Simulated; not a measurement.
# Pt2Br (element-swapped structure): how the settings move a single-point run, part 2 of 2

How sensitive is a single-point run of Pt2Br (element-swapped structure) to its settings? A reference run comes first, then four runs with altered input.

Reference level DFT r2SCAN, plane waves, PAW, scalar-relativistic, no spin polarisation.

## Step 5: Variant: xc_grid 1

input.yaml reads:

```yaml
crystal:
  lattice:
    - [-0.05016837, 3.89303211, 3.8782808]
    - [3.7639062, 0.1720821, 3.65603134]
    - [3.9006005, 3.80747695, 0.0353878]
  atoms:
    - { symbol: Br, position: [0.980452, 0.005681, 0.969639] }
    - { symbol: Br, position: [0.282458, 0.252049, 0.228467] }
    - { symbol: Pt, position: [0.632872, 0.62904, 0.635549] }
    - { symbol: Pt, position: [0.172876, 0.639994, 0.598489] }
    - { symbol: Pt, position: [0.608866, 0.608742, 0.11069] }
    - { symbol: Pt, position: [0.631635, 0.122226, 0.632332] }
kpoints:
  mp_grid: { grid: [4, 4, 4], shift: [0.5, 0.5, 0.5] }
magnetization:
  spin_polarized: false
scf:
  occupations: { method: fermi_dirac }
hamiltonian:
  pseudopotentials: { kind: paw }
  xc: r2scan
basis:
  ecutwfc: 500
  xc_grid: 1
output:
  forces: true
  stress: true
  eigenvalues: true
```

Command:

```
$ dft run input.yaml --threads 1 --pin off --max-ram 2560MiB --backend cpu --events-out ev --progress --plain --runs-dir out
```

The log of the run (excerpt; [...] marks lines left out):

```text
Warning: RAYON_NUM_THREADS=1 ignored (pool sized by the plan → 1); use --threads N
[...]
Pseudopotentials: kind: paw
Pseudopotential: Br, paw, valence charge 7, recommended cutoff 500 eV (meta_gga), Br.paw
Pseudopotential: Pt, paw, valence charge 18, recommended cutoff 500 eV (meta_gga), Pt.paw
Functional definition: r2SCAN
[...]
Crystal: 6 atoms, lattice volume = 108.673 Å³
Basis set: ecut = 500 eV, 2759 PW (Γ)
Bands: 52, of which v1, the nominal top of the filled ones, is band 43 counted from 1 (42 counted from 0)
Symmetry: 1 space group operations
Space group: P1 (ITA 1), of the structure as read, at distance tolerance 4.8e-5 Å
k-points: 32 of 64 (time reversal used)
[...]
SCF iter   1: F=—  HF=-55727.945751 eV  |F-HF|=—  |Δ(HF+E_count)|=         —  Δρ=1.59e-2  dr2=2.08e-1  dr2_τ=8.20e-2  ethr=1.77e-3  ⟨swp⟩=6.1  Hψ=6231  notcnv=0  defer=4
[...]
SCF iter  10: F=-55727.967291 eV  HF=-55727.967291 eV  |F-HF|=1.88e-9  |Δ(HF+E_count)|=   5.54e-8  Δρ=5.72e-6  dr2=4.35e-8  dr2_τ=6.24e-9  ethr=1.16e-10  ⟨swp⟩=8.8  Hψ=7369  notcnv=0
[...]
SCF converged after 10 iterations
Free energy (F): -55727.967291 eV
[...]
E sigma→0 (E₀):  -55727.854753 eV
Entropy (-TS):   -0.225076 eV (-37.513 meV/atom)
Fermi energy:    15.401630 eV
[...]
--- Forces (eV/Å), atoms counted from 1 ---
  atom   1  Br     0.01576230    -0.29299018     0.06500195
  atom   2  Br    -0.03305790     0.02797301    -0.67057359
  atom   3  Pt    -1.70265444    -0.54298568     0.89894140
  atom   4  Pt     1.31611675    -0.98929500    -0.59551417
  atom   5  Pt     0.35690837     1.29657823    -0.42483553
  atom   6  Pt     0.05282468     0.50442578     0.72030737
[...]
--- Stress (GPa, compression-positive) ---
       13.243487       1.620515      -1.682948
        1.620516       9.159581      -1.110184
       -1.682947      -1.110185       8.168725
  P = ⅓ Tr σ = 10.1906 GPa (101.906 kbar)
--- Band table (eV; the first three rows and the last of 32) ---
[...]
```

It took 36 s on 1 thread of Arm Neoverse V1, shared host; peak memory 0.45 GiB.

Changing the numerical grids hardly moves the energy: -0.1 meV/atom.

## Step 6: Changing settings: mp_grid.grid [6, 6, 6], xc revpbe

input.yaml reads:

```yaml
crystal:
  lattice:
    - [-0.05016837, 3.89303211, 3.8782808]
    - [3.7639062, 0.1720821, 3.65603134]
    - [3.9006005, 3.80747695, 0.0353878]
  atoms:
    - { symbol: Br, position: [0.980452, 0.005681, 0.969639] }
    - { symbol: Br, position: [0.282458, 0.252049, 0.228467] }
    - { symbol: Pt, position: [0.632872, 0.62904, 0.635549] }
    - { symbol: Pt, position: [0.172876, 0.639994, 0.598489] }
    - { symbol: Pt, position: [0.608866, 0.608742, 0.11069] }
    - { symbol: Pt, position: [0.631635, 0.122226, 0.632332] }
kpoints:
  mp_grid: { grid: [6, 6, 6], shift: [0.5, 0.5, 0.5] }
magnetization:
  spin_polarized: false
scf:
  occupations: { method: fermi_dirac }
hamiltonian:
  pseudopotentials: { kind: paw }
  xc: revpbe
basis:
  ecutwfc: 500
output:
  forces: true
  stress: true
  eigenvalues: true
  write_density: true
  write_potential: true
  elf: true
  volumetric_format: npy
```

Command:

```
$ dft run input.yaml --threads 1 --pin off --max-ram 2560MiB --backend cpu --events-out ev --progress --plain --runs-dir out
```

The log of the run:

```text
Warning: RAYON_NUM_THREADS=1 ignored (pool sized by the plan → 1); use --threads N
[... 9 set-up lines as earlier in the session ...]
Crystal: 6 atoms, lattice volume = 108.673 Å³
Basis set: ecut = 500 eV, 2759 PW (Γ), exchange–correlation on 90×80×80 points (8 copies of the dense FFT grid, shifted against one another)
Bands: 52, of which v1, the nominal top of the filled ones, is band 43 counted from 1 (42 counted from 0)
[... 2 set-up lines as earlier in the session ...]
k-points: 108 of 216 (time reversal used)
[... 10 set-up lines as earlier in the session ...]
SCF iter   1: F=—  HF=-55701.494649 eV  |F-HF|=—  |Δ(HF+E_count)|=         —  Δρ=9.44e-3  dr2=9.87e-2  ethr=1.77e-3  ⟨swp⟩=6.2  Hψ=21100  notcnv=0  defer=11
preconditioner: auto → Kerker (q_TF=auto, 2.624 Å⁻¹)  [metal: Δε(μ)=0.009 eV  Ē_g=8.018 eV  σ=0.100 eV  W_gap=0.02  n_scr=26 (ndim 8)  ℏωp=26.2 eV  f_vac=0.000  D(μ)=7.46/eV (n_scr^D=68)]
SCF iter   2: F=—  HF=-55701.484837 eV  |F-HF|=—  |Δ(HF+E_count)|=   9.81e-3  Δρ=5.05e-3  dr2=3.61e-2  ethr=1.15e-4  ⟨swp⟩=2.0  Hψ=7494  notcnv=0  defer=22
SCF iter   3: F=—  HF=-55701.479790 eV  |F-HF|=—  |Δ(HF+E_count)|=   5.05e-3  Δρ=8.06e-4  dr2=1.03e-3  ethr=4.20e-5  ⟨swp⟩=2.4  Hψ=8166  notcnv=0  defer=22
SCF iter   4: F=—  HF=-55701.479658 eV  |F-HF|=—  |Δ(HF+E_count)|=   1.32e-4  Δρ=2.06e-4  dr2=1.08e-4  ethr=1.20e-6  ⟨swp⟩=2.6  Hψ=8625  notcnv=0  defer=22
SCF iter   5: F=—  HF=-55701.479651 eV  |F-HF|=—  |Δ(HF+E_count)|=   6.62e-6  Δρ=6.38e-5  dr2=4.57e-6  ethr=1.26e-7  ⟨swp⟩=1.9  Hψ=7572  notcnv=0  defer=22
SCF iter   6: F=—  HF=-55701.479856 eV  |F-HF|=—  |Δ(HF+E_count)|=   2.04e-4  Δρ=1.97e-5  dr2=4.87e-7  ethr=5.31e-9  ⟨swp⟩=2.3  Hψ=8842  notcnv=0  defer=22
SCF iter   7: F=-55701.479856 eV  HF=-55701.479856 eV  |F-HF|=8.78e-9  |Δ(HF+E_count)|=   8.55e-8  Δρ=5.07e-6  dr2=4.51e-8  ethr=1.16e-10  ⟨swp⟩=14.2  Hψ=43450  notcnv=0
SCF 1 converged in 7 iterations: F = -55701.479856 eV  dr2 = 4.51e-8
SCF converged after 7 iterations
Free energy (F): -55701.479856 eV
Harris-Foulkes:  -55701.479856 eV  (|F-HF|=8.78e-9)
Internal energy: -55701.227450 eV  (E = F + TS)
E sigma→0 (E₀):  -55701.353653 eV
Entropy (-TS):   -0.252406 eV (-42.068 meV/atom)
Fermi energy:    15.704186 eV
--- Per-component energies (eV) ---
  E_band       = -903.804381
  E_kinetic    = 2825.407210
  E_local      = -9313.810498  (includes V_loc(G=0)·N_el)
  E_nonlocal   = 943.121611
  E_hartree    = 3618.174500
  E_xc         = -1574.837391
  E_vxc        = -1414.614132  (∫ρ·V_xc dr)
  E_paw        = -42360.111536  (= ΣΔE_a)
  E_vpaw       = -1180.258023  (= ΣTr[D̂ρ^β])
  E_aug_tail   = 0.000605  (compensation charges beyond the density's cutoff)
  E_ewald      = -9838.978609
  E_core_change = -0.193343  (= ΣΔE_core)
  E_smearing   = -0.252406  (= −TS)
  E_closure    = 0.000000  (closes the sum)
  Σ components = -55701.479856   (vs F -55701.479856, Δ=0.00e0)
--- Forces (eV/Å), atoms counted from 1 ---
  atom   1  Br    -0.00693352    -0.30151986     0.01829065
  atom   2  Br     0.01055132     0.03091607    -0.53485307
  atom   3  Pt    -1.79989845    -0.59172179     0.94253471
  atom   4  Pt     1.45797865    -1.10572374    -0.84850952
  atom   5  Pt     0.38583978     1.50307593    -0.25886442
  atom   6  Pt    -0.04756234     0.46498427     0.68143767
  max |Σ_I F_I| component: 3.60e-5 eV/Å
--- Stress (GPa, compression-positive) ---
       17.523002       1.707683      -1.094136
        1.707684      13.930121      -1.627088
       -1.094134      -1.627089      13.028822
  P = ⅓ Tr σ = 14.8273 GPa (148.273 kbar)
--- Band table (eV; the first three rows and the last of 108) ---
  k-point 0: bands = ["-82.2777", "-82.2212", "-82.1973", "-82.1121", "-37.1813", "-36.7467", "-36.7029", "-36.6669", "-36.4516", "-36.4449", "-36.3482", "-36.3148", "-36.2890", "-36.2217", "-36.1996", "-36.1339", "-0.6042", "0.8556", "7.5633", "9.3943", "9.5541", "9.7184", "10.0380", "10.1906", "10.3537", "11.1598", "11.3644", "11.4555", "12.2285", "12.5934", "12.9014", "14.0951", "14.2044", "14.4050", "14.4847", "14.5701", "14.6126", "14.8483", "14.8857", "15.0071", "15.0601", "15.2774", "16.2290", "16.6230", "16.7966", "17.3352", "19.3103", "19.6511", "20.5394", "21.3047", "21.8809", "22.1014"]
  k-point 1: bands = ["-82.2762", "-82.2230", "-82.1966", "-82.1123", "-37.1435", "-36.7976", "-36.6684", "-36.6487", "-36.4622", "-36.4422", "-36.3514", "-36.3264", "-36.2903", "-36.2268", "-36.2046", "-36.1427", "-0.5066", "0.7560", "7.7653", "9.5296", "9.6471", "9.8758", "10.1324", "10.2546", "10.4486", "11.0419", "11.3626", "11.4418", "12.0577", "12.4878", "13.2300", "13.7108", "14.0298", "14.1607", "14.2475", "14.3845", "14.6778", "14.8828", "14.9591", "15.0794", "15.1859", "15.3234", "15.8073", "16.2579", "16.5843", "16.7993", "19.5824", "19.8987", "20.4343", "21.1103", "22.1999", "22.4975"]
  k-point 2: bands = ["-82.2740", "-82.2253", "-82.1961", "-82.1129", "-37.0651", "-36.8649", "-36.6325", "-36.6203", "-36.4780", "-36.4349", "-36.3753", "-36.3415", "-36.2923", "-36.2360", "-36.2136", "-36.1561", "-0.3030", "0.5496", "7.9898", "9.5835", "9.7822", "10.0904", "10.3160", "10.5843", "10.8113", "11.2180", "11.5461", "11.6008", "12.0272", "12.3359", "12.5702", "13.3110", "13.5646", "13.7110", "13.9759", "14.3332", "14.4643", "14.7259", "14.8692", "14.9965", "15.2023", "15.4060", "15.5537", "15.7814", "16.3975", "16.7191", "19.0749", "20.0707", "21.0761", "21.3660", "22.1841", "23.4079"]
  k-point 107: bands = ["-82.2768", "-82.2204", "-82.1982", "-82.1128", "-37.1366", "-36.7334", "-36.6924", "-36.6604", "-36.4385", "-36.4154", "-36.3673", "-36.3494", "-36.3031", "-36.2383", "-36.2215", "-36.1523", "-0.0991", "0.2921", "7.9239", "9.5777", "9.9323", "10.1770", "10.4035", "10.7351", "10.9687", "11.0583", "11.1566", "11.9044", "12.3109", "12.5410", "12.6465", "13.0380", "13.2380", "13.4062", "14.2478", "14.3296", "14.5017", "14.6536", "14.8194", "14.8840", "15.0032", "15.1482", "15.6941", "15.9159", "16.0972", "16.7944", "18.8095", "20.7336", "21.0735", "21.5284", "21.5928", "23.7524"]
```

It took 86 s on 1 thread of Arm Neoverse V1, shared host; peak memory 0.72 GiB.

After a change of functional the difference of the totals has no physical meaning; the pressure goes from 10.2 to 14.8 GPa and the largest force goes from 2.00 to 2.12 eV/Å. The k-point mesh changed too. Cost: 7 SCF cycles against 10, 86 s against 56 s.

## Step 7: Side by side

What follows sums up all 2 parts.

```csv
run,ending,energy change,pressure (GPa),gap (eV),force (eV/Å),cycles,time
reference,converged,0,10.2,0.00,2.00,10,56 s
"1: hubbard.sites [{species: Pt, l: d, u_eff: 2.0}], hubbard.double_counting fll",converged,+572.0 meV/atom (U changed: no physical gain or loss),10.5,0.00,2.12,11,51 s
2: xc revpbe,converged,not comparable,14.9,0.00,2.17,7,18 s
3: xc_grid 1,converged,-0.1 meV/atom,10.2,0.00,2.00,10,36 s
"4: mp_grid.grid [6, 6, 6], xc revpbe",converged,not comparable,14.8,0.00,2.12,7,86 s
```

Times don't compare one to one where runs were asked for different outputs or read a saved state (see the inputs); cycles may leave out searches for a lower state.

Residual by cycle in the longest SCF loop of each run; runs are numbered as in the table. The quantity is the density residual dr2, in eV.

```csv
cycle,reference,run 1,run 2,run 3,run 4
1,0.208,19.8,0.128,0.208,0.0987
2,0.0615,0.984,0.0467,0.0615,0.0361
3,0.0161,0.326,0.00136,0.0161,0.00103
4,0.00194,0.0302,8.7e-5,0.00195,1.1e-4
5,2.6e-4,0.00691,4.7e-6,2.6e-4,4.6e-6
6,7.3e-5,5.4e-4,4.7e-7,7.3e-5,4.9e-7
7,1.5e-5,1.3e-4,4.9e-8,1.5e-5,4.5e-8
8,2.1e-6,2.2e-5,-,2.0e-6,-
9,8.5e-7,1.7e-6,-,8.5e-7,-
10,4.4e-8,1.6e-7,-,4.3e-8,-
11,-,2.7e-8,-,-,-
```

**Reading.** «xc_grid 1» moves the energy by -0.1 meV/atom. A changed U is a change of model: its shifts are not errors of convergence.

The reference has limits of its own: it is run without spin, though an odd electron count or open d shells could carry moments; its mesh is coarse for a cell with so small a gap or none; the cell is far from equilibrium (10 GPa, forces up to 2.0 eV/Å), so its values aren't those of the relaxed material; the structure is made up and not relaxed.
